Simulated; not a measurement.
# Pa: a line through an energy map

Aim: follow the energy of Pa (I4/mmm, No. 139; 1 atom in the cell) along one coordinate, lattice constant c, with the other held at lattice constant a (and b) = 3.958 Å.

Program: an electronic-structure code. Level of theory: DFT PBE, scalar-relativistic, plane waves, PAW. These are calculated values, not measurements.

52 further runs of the same task are left out: 52 set aside as unsound or not needed.

## Step 1: The structure to begin with

Symmetry: I4/mmm, No. 139, tetragonal system. Conventional cell: a = 3.935 Å, b = 3.935 Å, c = 3.193 Å, α = 90.00°, β = 90.00°, γ = 90.00°. Pa (site symmetry 4/mmm) has 10 Pa at 3.19 to 3.21 Å as nearest neighbours.

As a file:

```xyz
1
Lattice="-1.9673 1.9673 1.5963 1.9673 -1.9673 1.5963 1.9673 1.9673 -1.5963" Properties=species:S:1:pos:R:3 pbc="T T T"
Pa    0.0000    0.0000    0.0000
```

It is the result of an earlier relaxation at this level (volume 24.71 Å³/atom; gap on the mesh: none (metal)).

## Step 2: The scan

The energy is mapped over the lattice constants a and c of the conventional cell.

- lattice constant a (and b): 11 values from 3.817 to 4.053 Å
- lattice constant c: 11 values from 3.033 to 3.352 Å

Nothing else is relaxed (symmetry fixes all fractional coordinates). Energies count from the relaxed crystal. Points are written as (first, second).

## Step 3: Grid point (3.958 Å, 3.033 Å)

Contents of input.yaml:

```yaml
crystal:
  lattice:
    - [-1.97915, 1.97915, 1.51645]
    - [1.97915, -1.97915, 1.51645]
    - [1.97915, 1.97915, -1.51645]
  atoms:
    - { symbol: Pa, position: [0.0, 0.0, 0.0] }
basis:
  ecutwfc: 420
kpoints:
  mp_grid: { grid: [18, 18, 18] }
hamiltonian:
  xc: pbe
scf:
  occupations: { method: gaussian, width: 0.15 }
output:
  forces: true
  stress: true
  eigenvalues: true
```

Command:

```console
$ dft run input.yaml --threads 2 --pin off --max-ram 5120MiB --backend cpu --events-out ev --progress --plain --runs-dir out
```

Standard output (excerpt; [...] marks lines left out):

```text
Warning: RAYON_NUM_THREADS=2 ignored (pool sized by the plan → 2); use --threads N
band count auto-derived: 16 (N_el = 13.0; filled up to band 7; 11 by the electrons, moments and atoms)
[...]
Pseudopotentials: kind: paw
Pseudopotential: Pa, paw, valence charge 13, recommended cutoff 420 eV (normal), Pa.paw
Functional definition: PBE
[...]
Crystal: 1 atoms, lattice volume = 23.760 Å³
Basis set: ecut = 420 eV, 473 PW (Γ), exchange–correlation on 48×48×48 points (8 copies of the dense FFT grid, shifted against one another)
Bands: 16, of which v1, the nominal top of the filled ones, is band 7 counted from 1 (6 counted from 0)
Symmetry: 16 space group operations
Space group: I4/mmm (ITA 139), of the structure as read, at distance tolerance 2.9e-5 Å
k-points: 480 of 5832
[...]
SCF iter   1: F=—  HF=-13647.776017 eV  |F-HF|=—  |Δ(HF+E_count)|=         —  Δρ=1.47e-2  dr2=3.21e-2  ethr=1.77e-3  ⟨swp⟩=5.4  Hψ=43087  notcnv=0
[...]
SCF iter   6: F=-13647.775129 eV  HF=-13647.775129 eV  |F-HF|=1.05e-9  |Δ(HF+E_count)|=   1.29e-8  Δρ=3.97e-6  dr2=1.43e-9  ethr=7.69e-10  ⟨swp⟩=8.1  Hψ=34099  notcnv=0
[...]
SCF converged after 6 iterations
Free energy (F): -13647.775129 eV
[...]
E sigma→0 (E₀):  -13647.760550 eV
Entropy (-TS):   -0.029157 eV (-29.157 meV/atom)
Fermi energy:    21.089772 eV
[...]
--- Forces (eV/Å), atoms counted from 1 ---
  atom   1  Pa    -0.00000000     0.00000000     0.00000000
[...]
--- Stress (GPa, compression-positive) ---
        0.672904       0.000000       0.000000
        0.000000       0.672904      -0.000000
        0.000000      -0.000000      12.685879
  P = ⅓ Tr σ = 4.6772 GPa (46.772 kbar)
--- Band table (eV; the first three rows and the last of 480) ---
  k-point 0: bands = ["-20.8078", "4.6691", "4.6691", "5.6324", "16.6439", "20.3766", "20.6571", "20.6571", "22.0691", "22.9802", "22.9802", "23.0710", "24.1811", "24.3319", "25.3754", "25.3754"]
[...]
```

Run time: 3.4 s. Hardware: 2 threads of Arm Neoverse V2, shared host; peak memory 0.44 GiB.

Energy on the map's scale: 48.3 meV/atom.

## Step 4: The run at (3.958 Å, 3.097 Å)

input.yaml, as its differences from that of step 3:

```diff
@@ -2,5 +2,5 @@
   lattice:
-    - [-1.97915, 1.97915, 1.51645]
-    - [1.97915, -1.97915, 1.51645]
-    - [1.97915, 1.97915, -1.51645]
+    - [-1.97915, 1.97915, 1.5484]
+    - [1.97915, -1.97915, 1.5484]
+    - [1.97915, 1.97915, -1.5484]
   atoms:
```

Command:

```console
$ dft run input.yaml --threads 2 --pin off --max-ram 5120MiB --backend cpu --events-out ev --progress --plain --runs-dir out
```

Standard output:

```text
[... 29 lines left out ...]
SCF 1 converged in 6 iterations: F = -13647.806012 eV  dr2 = 2.02e-9
SCF converged after 6 iterations
Free energy (F): -13647.806012 eV
Harris-Foulkes:  -13647.806012 eV  (|F-HF|=1.47e-10)
Internal energy: -13647.776418 eV  (E = F + TS)
E sigma→0 (E₀):  -13647.791215 eV
Entropy (-TS):   -0.029594 eV (-29.594 meV/atom)
Fermi energy:    20.643650 eV
--- Per-component energies (eV) ---
  E_band       = 69.941506
  E_kinetic    = 252.870534
  E_local      = -274.602244  (includes V_loc(G=0)·N_el)
  E_nonlocal   = 190.399306
  E_hartree    = 91.484906
  E_xc         = -236.913035
  E_vxc        = -180.976825  (∫ρ·V_xc dr)
  E_paw        = -12460.456977  (= ΣΔE_a)
  E_vpaw       = -100.719667  (= ΣTr[D̂ρ^β])
  E_aug_tail   = 0.000003  (compensation charges beyond the density's cutoff)
  E_ewald      = -1210.558912
  E_smearing   = -0.029594  (= −TS)
  E_closure    = -0.000000  (closes the sum)
  Σ components = -13647.806012   (vs F -13647.806012, Δ=0.00e0)
--- Forces (eV/Å), atoms counted from 1 ---
  atom   1  Pa     0.00000000     0.00000000    -0.00000000
  max |Σ_I F_I| component: 4.93e-32 eV/Å
--- Stress (GPa, compression-positive) ---
       -0.170620       0.000000       0.000000
        0.000000      -0.170620       0.000000
        0.000000      -0.000000       7.229802
  P = ⅓ Tr σ = 2.2962 GPa (22.962 kbar)
--- Band table (eV; the first three rows and the last of 480) ---
  k-point 0: bands = ["-21.2464", "4.1563", "4.1563", "4.9343", "16.1318", "20.1081", "20.2414", "20.2414", "21.4986", "22.5030", "22.5030", "22.8404", "23.6346", "23.7168", "24.5658", "24.5658"]
  k-point 1: bands = ["-21.2341", "3.9938", "4.1655", "4.9091", "16.3168", "20.0028", "20.2350", "20.4094", "21.5136", "22.4721", "22.5027", "22.8922", "23.3940", "23.6916", "24.5244", "24.9657"]
  k-point 2: bands = ["-21.1985", "3.5529", "4.1919", "4.8373", "16.7854", "19.9389", "20.2165", "20.6854", "21.5581", "22.4469", "22.5059", "22.9934", "23.0105", "23.6878", "24.4050", "25.7488"]
  k-point 479: bands = ["-20.4380", "1.1594", "1.1594", "3.3382", "16.4723", "17.3996", "21.3311", "21.8265", "21.8265", "22.3100", "22.8909", "22.8909", "23.1686", "31.2027", "31.2027", "32.2210"]
```

Run time: 3.5 s. Hardware: 2 threads of Arm Neoverse V2, shared host; peak memory 0.45 GiB.

That is 17.4 meV/atom from the zero.

## Step 5: The run at (3.958 Å, 3.129 Å)

input.yaml, as its differences from that of step 4:

```diff
@@ -2,5 +2,5 @@
   lattice:
-    - [-1.97915, 1.97915, 1.5484]
-    - [1.97915, -1.97915, 1.5484]
-    - [1.97915, 1.97915, -1.5484]
+    - [-1.97915, 1.97915, 1.56435]
+    - [1.97915, -1.97915, 1.56435]
+    - [1.97915, 1.97915, -1.56435]
   atoms:
```

Command:

```console
$ dft run input.yaml --threads 2 --pin off --max-ram 5120MiB --backend cpu --events-out ev --progress --plain --runs-dir out
```

Standard output (excerpt; [...] marks lines left out):

```text
Warning: RAYON_NUM_THREADS=2 ignored (pool sized by the plan → 2); use --threads N
band count auto-derived: 16 (N_el = 13.0; filled up to band 7; 11 by the electrons, moments and atoms)
[...]
[... 3 set-up lines as earlier in the session ...]
[...]
Crystal: 1 atoms, lattice volume = 24.510 Å³
Basis set: ecut = 420 eV, 497 PW (Γ), exchange–correlation on 48×48×48 points (8 copies of the dense FFT grid, shifted against one another)
Bands: 16, of which v1, the nominal top of the filled ones, is band 7 counted from 1 (6 counted from 0)
[... 2 set-up lines as earlier in the session ...]
k-points: 480 of 5832
[...]
SCF iter   1: F=—  HF=-13647.811056 eV  |F-HF|=—  |Δ(HF+E_count)|=         —  Δρ=1.21e-2  dr2=1.55e-2  ethr=1.77e-3  ⟨swp⟩=5.4  Hψ=42615  notcnv=0
[...]
SCF iter   6: F=-13647.815315 eV  HF=-13647.815315 eV  |F-HF|=6.06e-10  |Δ(HF+E_count)|=   5.97e-8  Δρ=4.08e-6  dr2=2.43e-9  ethr=7.69e-10  ⟨swp⟩=8.0  Hψ=34087  notcnv=0
[...]
SCF converged after 6 iterations
Free energy (F): -13647.815315 eV
[...]
E sigma→0 (E₀):  -13647.800684 eV
Entropy (-TS):   -0.029263 eV (-29.263 meV/atom)
Fermi energy:    20.426150 eV
[...]
--- Forces (eV/Å), atoms counted from 1 ---
  atom   1  Pa     0.00000000     0.00000000    -0.00000000
[...]
--- Stress (GPa, compression-positive) ---
       -0.553524       0.000000       0.000000
        0.000000      -0.553524      -0.000000
        0.000000      -0.000000       4.708732
  P = ⅓ Tr σ = 1.2006 GPa (12.006 kbar)
--- Band table (eV; the first three rows and the last of 480) ---
  k-point 0: bands = ["-21.4622", "3.9041", "3.9041", "4.6029", "15.8848", "19.9776", "20.0396", "20.0396", "21.2237", "22.2706", "22.2706", "22.7318", "23.3696", "23.4204", "24.1806", "24.1806"]
[...]
```

It took 3.5 s on 2 threads of Arm Neoverse V2, shared host; peak memory 0.44 GiB.

That is 8.1 meV/atom from the zero.

## Step 6: Point (3.958 Å, 3.161 Å)

input.yaml, as its differences from that of step 5:

```diff
@@ -2,5 +2,5 @@
   lattice:
-    - [-1.97915, 1.97915, 1.56435]
-    - [1.97915, -1.97915, 1.56435]
-    - [1.97915, 1.97915, -1.56435]
+    - [-1.97915, 1.97915, 1.5803]
+    - [1.97915, -1.97915, 1.5803]
+    - [1.97915, 1.97915, -1.5803]
   atoms:
```

Command:

```console
$ dft run input.yaml --threads 2 --pin off --max-ram 5120MiB --backend cpu --events-out ev --progress --plain --runs-dir out
```

Standard output (excerpt; [...] marks lines left out):

```text
[...]
SCF converged after 6 iterations
Free energy (F): -13647.820749 eV
[...]
E sigma→0 (E₀):  -13647.806267 eV
Entropy (-TS):   -0.028965 eV (-28.965 meV/atom)
Fermi energy:    20.212909 eV
[...]
--- Forces (eV/Å), atoms counted from 1 ---
  atom   1  Pa     0.00000000     0.00000000    -0.00000000
[...]
--- Stress (GPa, compression-positive) ---
       -0.906681       0.000000      -0.000000
        0.000000      -0.906681      -0.000000
        0.000000      -0.000000       2.275395
  P = ⅓ Tr σ = 0.1540 GPa (1.540 kbar)
--- Band table (eV; the first three rows and the last of 480) ---
  k-point 0: bands = ["-21.6756", "3.6551", "3.6551", "4.2819", "15.6437", "19.8415", "19.8415", "19.8495", "20.9554", "22.0426", "22.0426", "22.6263", "23.1099", "23.1310", "23.8072", "23.8072"]
[...]
```

It took 3.5 s on 2 threads of Arm Neoverse V2, shared host; peak memory 0.45 GiB.

Energy on the map's scale: 2.7 meV/atom.

## Step 7: Point (3.958 Å, 3.193 Å)

Contents of input.yaml:

```yaml
crystal:
  lattice:
    - [-1.97915, 1.97915, 1.5962774548]
    - [1.97915, -1.97915, 1.5962774548]
    - [1.97915, 1.97915, -1.5962774548]
  atoms:
    - { symbol: Pa, position: [0.0, 0.0, 0.0] }
basis:
  ecutwfc: 420
kpoints:
  mp_grid: { grid: [18, 18, 18] }
hamiltonian:
  xc: pbe
scf:
  occupations: { method: gaussian, width: 0.15 }
output:
  forces: true
  stress: true
  eigenvalues: true
  write_density: true
  write_potential: true
  elf: true
  volumetric_format: npy
```

Command:

```console
$ dft run input.yaml --threads 2 --pin off --max-ram 5120MiB --backend cpu --events-out ev --progress --plain --runs-dir out
```

Standard output (excerpt; [...] marks lines left out):

```text
[...]
SCF converged after 6 iterations
Free energy (F): -13647.822484 eV
[...]
E sigma→0 (E₀):  -13647.808077 eV
Entropy (-TS):   -0.028815 eV (-28.815 meV/atom)
Fermi energy:    20.003164 eV
[...]
--- Forces (eV/Å), atoms counted from 1 ---
  atom   1  Pa    -0.00000000     0.00000000     0.00000000
[...]
--- Stress (GPa, compression-positive) ---
       -1.237592      -0.000000       0.000000
       -0.000000      -1.237592      -0.000000
        0.000000       0.000000      -0.027317
  P = ⅓ Tr σ = -0.8342 GPa (-8.342 kbar)
--- Band table (eV; the first three rows and the last of 480) ---
  k-point 0: bands = ["-21.8867", "3.4088", "3.4088", "3.9702", "15.4078", "19.6468", "19.6468", "19.7235", "20.6930", "21.8184", "21.8184", "22.5234", "22.8475", "22.8550", "23.4448", "23.4448"]
[...]
```

Wall time 4.8 s (2 threads of Arm Neoverse V2, shared host); peak memory 0.46 GiB.

The maps below are laid out on this run's own conventional cell (a, b, c = 3.958, 3.958, 3.193 Å).

Density in a lattice plane of the grid's cell (edges 3.96 and 3.19 Å, at 0.000 of the third edge), which holds Pa.

Values in e/Å³, 10 rows by 12 columns:
```
2.00 1.96 1.62 0.77 0.30 0.17 0.15 0.17 0.30 0.77 1.62 1.96
1.78 1.70 1.19 0.51 0.24 0.16 0.15 0.16 0.24 0.51 1.18 1.70
1.00 0.90 0.60 0.31 0.20 0.16 0.15 0.16 0.20 0.31 0.60 0.90
0.41 0.38 0.31 0.23 0.18 0.16 0.15 0.16 0.18 0.23 0.31 0.38
0.26 0.26 0.24 0.21 0.18 0.16 0.15 0.16 0.18 0.21 0.24 0.26
0.41 0.38 0.31 0.23 0.18 0.16 0.15 0.16 0.18 0.23 0.31 0.38
1.00 0.90 0.60 0.31 0.20 0.16 0.15 0.16 0.20 0.31 0.60 0.90
1.78 1.70 1.18 0.51 0.24 0.16 0.15 0.16 0.24 0.51 1.19 1.70
2.00 1.96 1.62 0.77 0.30 0.17 0.15 0.17 0.30 0.77 1.62 1.96
2.19 2.00 1.76 0.92 0.34 0.18 0.15 0.18 0.34 0.92 1.76 2.00
```
Columns run along the first of these edges and rows up along the second, over one cell in 12 and 10 even steps from the bottom left corner. Atoms in the plane (fractional): Pa at (0.00, 0.00).

ELF in the same plane.

Ten even steps from ' ' (0.00) to '@' (0.74):
```
    ::**%%@@%%++------======------++%%@@%%**::  
::--**%%@@%%##==--::--======--::--==##%%@@%%**--
**##@@@@@@%%++--------======--------++%%@@@@@@##
%%%%@@@@%%**==--------======--------==**%%@@@@%%
**######**++==----==============----==++**######
--==============================================
::::::--==++++++++++++======++++++++++++==--::::
..::::--==++******++++======++++******++==--::::
::::::--==++++++++++++======++++++++++++==--::::
--==============================================
**######**++==----==============----==++**######
%%%%@@@@%%**==--------======--------==**%%@@@@%%
**##@@@@@@%%++--------======--------++%%@@@@@@##
::--**%%@@%%##==--::--======--::--==##%%@@%%**--
    ::**%%@@%%++------======------++%%@@%%**::  
    ..++%%@@%%++------======------++%%@@%%++..  
```
Columns run along the first of these edges and rows up along the second, over one cell in 24 and 16 even steps from the bottom left corner. Atoms in the plane (fractional): Pa at (0.00, 0.00).

Both are smooth fields of the valence electrons: close to the nuclei they are not physical.

Maxima of ELF outside the ion cores: 0.48 between the atoms, 2.0 Å from Pa.

On the map this point reads 1.0 meV/atom.

(Continued in part 2 of 2.)
